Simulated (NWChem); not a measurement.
System meant: acetate (C2H3O2 anion); SMILES C(C)([O-])=O

The following NWChem deck was run.

```
start job
memory heap 200 mb stack 900 mb global 1100 mb
charge -1
geometry units angstroms noautoz
  C     -0.037408     1.351503     0.000194
  C     -0.002072    -0.207933     0.000270
  O     -1.114113    -0.792684    -0.000225
  O      1.147609    -0.715781    -0.000130
  H      0.508180     1.733285     0.878564
  H     -1.068828     1.733440     0.012453
  H      0.484915     1.731303    -0.893179
end
basis spherical
  * library def2-svp
end
dft
  odft
  mult 2
  xc pbe0
  iterations 150
  mulliken
end
task dft energy
```

End of the output:

```
 Summary of "ao basis" -> "" (spherical)
 ------------------------------------------------------------------------------
       Tag                 Description            Shells   Functions and Types
 ---------------- ------------------------------  ------  ---------------------
 *                          def2-svp                  on all atoms

                                 NWChem DFT Module
                                 -----------------

 Summary of "ao basis" -> "ao basis" (spherical)
 ------------------------------------------------------------------------------
       Tag                 Description            Shells   Functions and Types
 ---------------- ------------------------------  ------  ---------------------
 C                          def2-svp                 6       14   3s2p1d
 O                          def2-svp                 6       14   3s2p1d
 H                          def2-svp                 3        5   2s1p

 Summary of "ao basis" -> "ao basis" (spherical)
 ------------------------------------------------------------------------------
       Tag                 Description            Shells   Functions and Types
 ---------------- ------------------------------  ------  ---------------------
 C                          def2-svp                 6       14   3s2p1d
 O                          def2-svp                 6       14   3s2p1d
 H                          def2-svp                 3        5   2s1p

  number of electrons :                   32
  multiplicity        :                    2
 ------------------------------------------------------------------------
  no. of electrons and multiplicity not compatible                  32
 ------------------------------------------------------------------------
 ------------------------------------------------------------------------
  current input line :
    23: task dft energy
 ------------------------------------------------------------------------
 ------------------------------------------------------------------------
 There is an error in the input file
 ------------------------------------------------------------------------
 For more information see the NWChem manual at https://nwchemgit.github.io

0: no. of electrons and multiplicity not compatible:Received an Error in Communication
```

**Question.** Find the fault in this run and fix the input.

**Answer.** The input was rejected before any calculation. Cause: the multiplicity doesn't fit the number of electrons (an even count wants an odd multiplicity, and the reverse). This input runs:
```
start job
memory heap 200 mb stack 900 mb global 1100 mb
charge -1
geometry units angstroms noautoz
  C     -0.037408     1.351503     0.000194
  C     -0.002072    -0.207933     0.000270
  O     -1.114113    -0.792684    -0.000225
  O      1.147609    -0.715781    -0.000130
  H      0.508180     1.733285     0.878564
  H     -1.068828     1.733440     0.012453
  H      0.484915     1.731303    -0.893179
end
basis spherical
  C library def2-svp
  O library def2-svp
  H library def2-svp
end
dft
  xc pbe0
  iterations 150
  mulliken
end
task dft energy
```
It converges to -228.08079 Ha (PBE0/def2-SVP).
